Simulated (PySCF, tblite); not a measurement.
# C4H8GeNO2+: a rotation path, then NMR shifts on frames, part 2 of 2

tblite 0.8.0 and PySCF 2.14.0. Atoms count from 0. The steps go on from the part before.

## 5. NMR shieldings: image 4, PBE0/pcSseg-1

The job: settings as JSON, then the geometry in Å.

```
{"job": {"kind": "nmr", "xc": "PBE0", "basis": "pcSseg-1", "pop": false}, "charge": 1, "multiplicity": 1}
Ge     2.124100     0.403500     0.697200
O      1.575900    -1.001500    -0.288700
C      0.335600    -1.458400    -0.651200
N     -0.696800    -0.480500    -0.299500
C     -1.105700     0.572200    -1.073600
C     -1.863400     1.358900    -0.264500
O     -1.902800     0.796700     0.952600
C     -1.199400    -0.291700     0.909200
H      1.443800     1.608300     0.086900
H      1.611800     0.201200     2.099900
H      3.573700     0.279200     0.465900
H      0.300000    -1.608300    -1.738400
H      0.095300    -2.402200    -0.142000
H     -0.838500     0.675500    -2.106600
H     -2.379700     2.286200    -0.427500
H     -1.081400    -0.930200     1.768800
```

Method: GIAO PBE0/pcSseg-1 NMR shielding, non-relativistic, gas phase.

Standard output:

```text
coarse grid: 63392 points
cycle   1  E = -2438.0550653647  dE =  1.280e+00  |g| = 1.197e+00  |ddm| = 3.719e+00
cycle   2  E = -2437.6482430575  dE =  4.068e-01  |g| = 1.850e+00  |ddm| = 1.936e+00
cycle   3  E = -2438.2120454667  dE = -5.638e-01  |g| = 3.379e-01  |ddm| = 1.524e+00
cycle   4  E = -2438.2309605702  dE = -1.892e-02  |g| = 8.461e-02  |ddm| = 2.716e-01
cycle   5  E = -2438.2316622245  dE = -7.017e-04  |g| = 1.710e-02  |ddm| = 5.048e-02
cycle   6  E = -2438.2317053975  dE = -4.317e-05  |g| = 8.540e-03  |ddm| = 1.462e-02
cycle   7  E = -2438.2317189347  dE = -1.354e-05  |g| = 1.285e-03  |ddm| = 5.434e-03
cycle   8  E = -2438.2317192186  dE = -2.839e-07  |g| = 6.453e-04  |ddm| = 1.216e-03
final grid: 134256 points
cycle   9  E = -2438.2317151891  dE =  9.294e-08  |g| = 1.124e-03  |ddm| = 2.105e-03
cycle  10  E = -2438.2317145430  dE =  6.461e-07  |g| = 2.089e-03  |ddm| = 2.023e-03
cycle  11  E = -2438.2317154441  dE = -9.011e-07  |g| = 1.553e-04  |ddm| = 1.374e-03
cycle  12  E = -2438.2317154493  dE = -5.220e-09  |g| = 2.002e-05  |ddm| = 1.089e-04
cycle  13  E = -2438.2317154493  dE = -6.594e-11  |g| = 6.743e-06  |ddm| = 1.811e-05
converged SCF energy = -2438.2317154493

GIAO shielding tensors (ppm)
atom      isotropic    diamagn.    paramagn.     s11        s22        s33       span
  0 Ge    1418.864    2759.205   -1340.341   1306.386   1331.421   1618.785    312.399
  1 O      296.537     401.186    -104.649    217.272    239.382    432.958    215.686
  2 C      105.951     239.555    -133.604     79.850    103.234    134.770     54.920
  3 N       23.189     336.992    -313.802    -95.995    -10.801    176.364    272.359
  4 C       53.404     253.921    -200.517    -32.929     58.018    135.124    168.053
  5 C       33.693     257.258    -223.565    -45.923     37.692    109.310    155.234
  6 O        1.642     395.036    -393.394   -164.187    -99.410    268.524    432.711
  7 C       28.484     256.912    -228.428    -24.574      6.999    103.026    127.600
  8 H       27.529      31.100      -3.571     20.086     26.384     36.115     16.029
  9 H       26.841      30.128      -3.287     20.093     23.596     36.834     16.741
 10 H       26.465      28.198      -1.734     19.199     21.611     38.584     19.384
 11 H       25.185      27.852      -2.667     20.839     24.209     30.508      9.669
 12 H       25.144      27.872      -2.727     20.982     24.018     30.432      9.449
 13 H       23.645      30.825      -7.180     20.754     24.023     26.158      5.404
 14 H       23.101      28.528      -5.427     19.904     24.091     25.308      5.404
 15 H       22.772      30.502      -7.730     19.393     23.063     25.861      6.467
```

Wall time 28 s (1 thread of Arm Neoverse V2, shared host); peak memory 0.96 GiB.

This run: δ C7 158.4, C5 153.2, C4 133.5, C2 81.0, H15 8.94, H14 8.62 ppm.

## 6. Shielding tensors: image 6, PBE0/pcSseg-1

The job: settings as JSON, then the geometry in Å.

```
{"job": {"kind": "nmr", "xc": "PBE0", "basis": "pcSseg-1", "pop": false}, "charge": 1, "multiplicity": 1}
Ge     2.272500     0.163000     0.924900
O      1.545400    -0.696500    -0.494000
C      0.346200    -1.341200    -0.608300
N     -0.737000    -0.380500    -0.351300
C     -1.296400     0.477900    -1.260100
C     -2.031600     1.362000    -0.536600
O     -1.913500     1.046300     0.762900
C     -1.132500     0.013600     0.847900
H      1.263700     1.243900     1.264600
H      2.375600    -0.812500     2.056600
H      3.494700     0.649200     0.256900
H      0.238900    -1.705800    -1.637500
H      0.222900    -2.174200     0.096800
H     -1.136900     0.394500    -2.316300
H     -2.632400     2.207700    -0.812800
H     -0.887300    -0.438600     1.794600
```

Method: GIAO PBE0/pcSseg-1 NMR shielding, non-relativistic, gas phase.

Standard output:

```text
coarse grid: 63392 points
cycle   1  E = -2438.0633194799  dE =  1.259e+00  |g| = 1.189e+00  |ddm| = 3.715e+00
cycle   2  E = -2437.6721944736  dE =  3.911e-01  |g| = 1.827e+00  |ddm| = 1.914e+00
cycle   3  E = -2438.2170900811  dE = -5.449e-01  |g| = 3.351e-01  |ddm| = 1.490e+00
cycle   4  E = -2438.2357301424  dE = -1.864e-02  |g| = 8.225e-02  |ddm| = 2.642e-01
cycle   5  E = -2438.2363841049  dE = -6.540e-04  |g| = 1.681e-02  |ddm| = 4.892e-02
cycle   6  E = -2438.2364248822  dE = -4.078e-05  |g| = 8.259e-03  |ddm| = 1.384e-02
cycle   7  E = -2438.2364371683  dE = -1.229e-05  |g| = 1.188e-03  |ddm| = 4.988e-03
cycle   8  E = -2438.2364374103  dE = -2.420e-07  |g| = 5.552e-04  |ddm| = 1.100e-03
final grid: 134256 points
cycle   9  E = -2438.2364660204  dE =  3.931e-08  |g| = 9.329e-04  |ddm| = 1.982e-03
cycle  10  E = -2438.2364655972  dE =  4.233e-07  |g| = 1.704e-03  |ddm| = 1.645e-03
cycle  11  E = -2438.2364661952  dE = -5.980e-07  |g| = 1.410e-04  |ddm| = 1.113e-03
cycle  12  E = -2438.2364661995  dE = -4.348e-09  |g| = 1.946e-05  |ddm| = 1.020e-04
cycle  13  E = -2438.2364661996  dE = -8.458e-11  |g| = 6.935e-06  |ddm| = 1.816e-05
converged SCF energy = -2438.2364661996

GIAO shielding tensors (ppm)
atom      isotropic    diamagn.    paramagn.     s11        s22        s33       span
  0 Ge    1411.950    2759.000   -1347.050   1261.040   1390.358   1584.451    323.412
  1 O      273.894     401.801    -127.907    174.347    268.600    378.734    204.387
  2 C      105.219     241.406    -136.187     77.173    104.411    134.074     56.901
  3 N       26.219     336.500    -310.281    -85.704    -10.134    174.494    260.198
  4 C       55.057     252.285    -197.228    -29.150     58.959    135.363    164.513
  5 C       33.194     257.525    -224.331    -46.882     37.969    108.496    155.378
  6 O        8.708     395.296    -386.587   -148.551    -93.912    268.589    417.139
  7 C       29.974     257.307    -227.333    -23.761     11.009    102.674    126.436
  8 H       27.518      31.471      -3.953     19.596     26.680     36.278     16.682
  9 H       26.536      28.857      -2.321     20.276     21.635     37.697     17.420
 10 H       26.552      28.426      -1.874     19.104     21.860     38.691     19.587
 11 H       25.086      27.952      -2.865     20.467     24.350     30.442      9.975
 12 H       25.548      29.235      -3.687     21.725     24.475     30.445      8.719
 13 H       23.684      29.946      -6.262     20.571     24.167     26.314      5.743
 14 H       23.129      28.229      -5.100     19.920     24.110     25.355      5.436
 15 H       22.842      31.051      -8.209     19.669     23.122     25.734      6.065
```

Run time: 27 s. Hardware: 1 thread of Arm Neoverse V2, shared host; peak memory 1.1 GiB.

In short: δ C7 157.0, C5 153.7, C4 131.9, C2 81.7, H15 8.88, H14 8.59 ppm.

## 7. NMR shieldings: image 8, PBE0/pcSseg-1

The job: settings as JSON, then the geometry in Å.

```
{"job": {"kind": "nmr", "xc": "PBE0", "basis": "pcSseg-1", "pop": false}, "charge": 1, "multiplicity": 1}
Ge     2.601100     0.071800     0.844800
O      1.487100    -0.476900    -0.495100
C      0.337200    -1.199300    -0.402100
N     -0.810100    -0.280300    -0.272400
C     -1.209200     0.604900    -1.238600
C     -2.215800     1.330700    -0.686500
O     -2.408200     0.897500     0.569400
C     -1.555800    -0.055500     0.793900
H      1.841400     1.145400     1.580800
H      2.818700    -1.134900     1.703300
H      3.711200     0.544500    -0.008300
H      0.189100    -1.766200    -1.332000
H      0.299000    -1.881000     0.457400
H     -0.747700     0.646800    -2.205200
H     -2.830400     2.127000    -1.061800
H     -1.515200    -0.565400     1.741200
```

Level: GIAO PBE0/pcSseg-1 NMR shielding, non-relativistic, gas phase.

Standard output:

```text
coarse grid: 63392 points
cycle   1  E = -2438.0725552832  dE =  1.229e+00  |g| = 1.185e+00  |ddm| = 3.701e+00
cycle   2  E = -2437.7250175607  dE =  3.475e-01  |g| = 1.771e+00  |ddm| = 1.837e+00
cycle   3  E = -2438.2257810860  dE = -5.008e-01  |g| = 3.137e-01  |ddm| = 1.402e+00
cycle   4  E = -2438.2418810449  dE = -1.610e-02  |g| = 7.914e-02  |ddm| = 2.347e-01
cycle   5  E = -2438.2424552954  dE = -5.743e-04  |g| = 1.915e-02  |ddm| = 5.011e-02
cycle   6  E = -2438.2425145851  dE = -5.929e-05  |g| = 1.067e-02  |ddm| = 2.118e-02
cycle   7  E = -2438.2425388957  dE = -2.431e-05  |g| = 2.364e-03  |ddm| = 7.986e-03
cycle   8  E = -2438.2425398167  dE = -9.210e-07  |g| = 7.635e-04  |ddm| = 1.590e-03
final grid: 134256 points
cycle   9  E = -2438.2426019219  dE =  9.164e-08  |g| = 1.220e-03  |ddm| = 1.697e-03
cycle  10  E = -2438.2426014911  dE =  4.308e-07  |g| = 2.009e-03  |ddm| = 1.574e-03
cycle  11  E = -2438.2426021694  dE = -6.783e-07  |g| = 1.593e-04  |ddm| = 1.014e-03
cycle  12  E = -2438.2426021753  dE = -5.921e-09  |g| = 1.570e-05  |ddm| = 1.208e-04
cycle  13  E = -2438.2426021754  dE = -5.866e-11  |g| = 5.172e-06  |ddm| = 1.360e-05
converged SCF energy = -2438.2426021754

GIAO shielding tensors (ppm)
atom      isotropic    diamagn.    paramagn.     s11        s22        s33       span
  0 Ge    1379.964    2757.783   -1377.819   1234.287   1319.897   1585.708    351.421
  1 O      287.337     402.156    -114.820    193.694    304.708    363.609    169.915
  2 C      104.782     241.788    -137.005     75.264    104.386    134.697     59.433
  3 N       18.091     335.397    -317.306    -93.745    -22.408    170.427    264.172
  4 C       54.486     251.398    -196.912    -32.171     55.310    140.318    172.488
  5 C       33.216     258.466    -225.250    -46.918     37.831    108.734    155.652
  6 O        8.460     394.983    -386.523   -151.502    -89.583    266.465    417.967
  7 C       31.443     256.027    -224.584    -21.644     14.672    101.301    122.945
  8 H       26.760      30.256      -3.497     19.312     24.631     36.336     17.025
  9 H       26.397      28.393      -1.996     20.039     22.125     37.027     16.987
 10 H       26.427      28.272      -1.845     19.048     22.194     38.039     18.991
 11 H       25.130      27.919      -2.789     20.870     24.345     30.175      9.304
 12 H       25.854      30.495      -4.642     21.668     25.754     30.139      8.471
 13 H       23.437      30.172      -6.735     20.352     23.493     26.465      6.113
 14 H       23.112      28.370      -5.258     19.917     24.155     25.264      5.347
 15 H       22.958      30.171      -7.214     19.186     23.935     25.752      6.567
```

Run time: 27 s. Hardware: 1 thread of Arm Neoverse V2, shared host; peak memory 1.1 GiB.

Key values: δ C7 155.5, C5 153.7, C4 132.4, C2 82.1, H15 8.76, H14 8.61 ppm.

## 8. Side by side: NMR shifts

Shifts (ppm) of some atoms, chosen among heavy atoms and hydrogens apart, with basis size and wall time:

| frame | C7 | H8 | H9 | Ge0 | O6 | O1 | N3 | functions | time |
| --- | --- | --- | --- | --- | --- | --- | --- | --- | --- |
| image 0 | 159.2 | 5.36 | 5.09 | -42 | 335.0 | 60.9 | 249.7 | 200 | 27 s |
| image 2 | 159.1 | 5.09 | 4.20 | -69 | 335.8 | 57.3 | 245.9 | 200 | 27 s |
| image 4 | 158.4 | 4.19 | 4.88 | -88 | 334.4 | 39.5 | 244.5 | 200 | 28 s |
| image 6 | 157.0 | 4.20 | 5.18 | -81 | 327.4 | 62.2 | 241.5 | 200 | 27 s |
| image 8 | 155.5 | 4.96 | 5.32 | -49 | 327.6 | 48.7 | 249.6 | 200 | 27 s |

## 9. Results

The summary covers parts 1 to 2.

| quantity | value |
| --- | --- |
| barrier | 0.138 eV (3.2 kcal/mol) at image 4 |
| end to end (GFN2-xTB) | 0.012 eV |
| ¹³C shifts against TMS (PBE0/pcSseg-1, image 0) | 159.2, 152.4, 131.0, 82.9 ppm |
| ¹H shifts against TMS (PBE0/pcSseg-1, image 0) | 9.01, 8.54, 7.95, 6.64, 5.85, 5.36, 5.33, 5.09 ppm |
| ⁷³Ge shifts against GeMe4 (PBE0/pcSseg-1, image 0) | -42 ppm |
| ¹⁷O shifts against H2O (PBE0/pcSseg-1, image 0) | 335.0, 60.9 ppm |
| ¹⁵N shifts against NH3 (PBE0/pcSseg-1, image 0) | 249.7 ppm |
| range of the shift of Ge0 | -88 to -42 ppm |

In words: Along the band the dihedral turns by 180°, and the top (dihedral 10°) lies 3.2 kcal/mol above the start (GFN2-xTB, rough), so at room temperature this motion is fast. Ends this close can change order at a higher level. The top was not checked by a frequency run. Shifts at one fixed geometry are not the observed spectrum, which averages over the motion. In the first frame run (image 0): Shielding is most anisotropic at O6 (span 436 ppm, paramagnetic term -393 ppm). NICS(1)zz of -27 ppm above the planar ring from N3 marks a diatropic (aromatic) ring current. Across the 5 runs the shift of Ge0 moves most, between -88 (image 4) and -42 ppm (image 0). Spin-orbit coupling is left out, which matters for shieldings and couplings at and beside the heavy atoms.
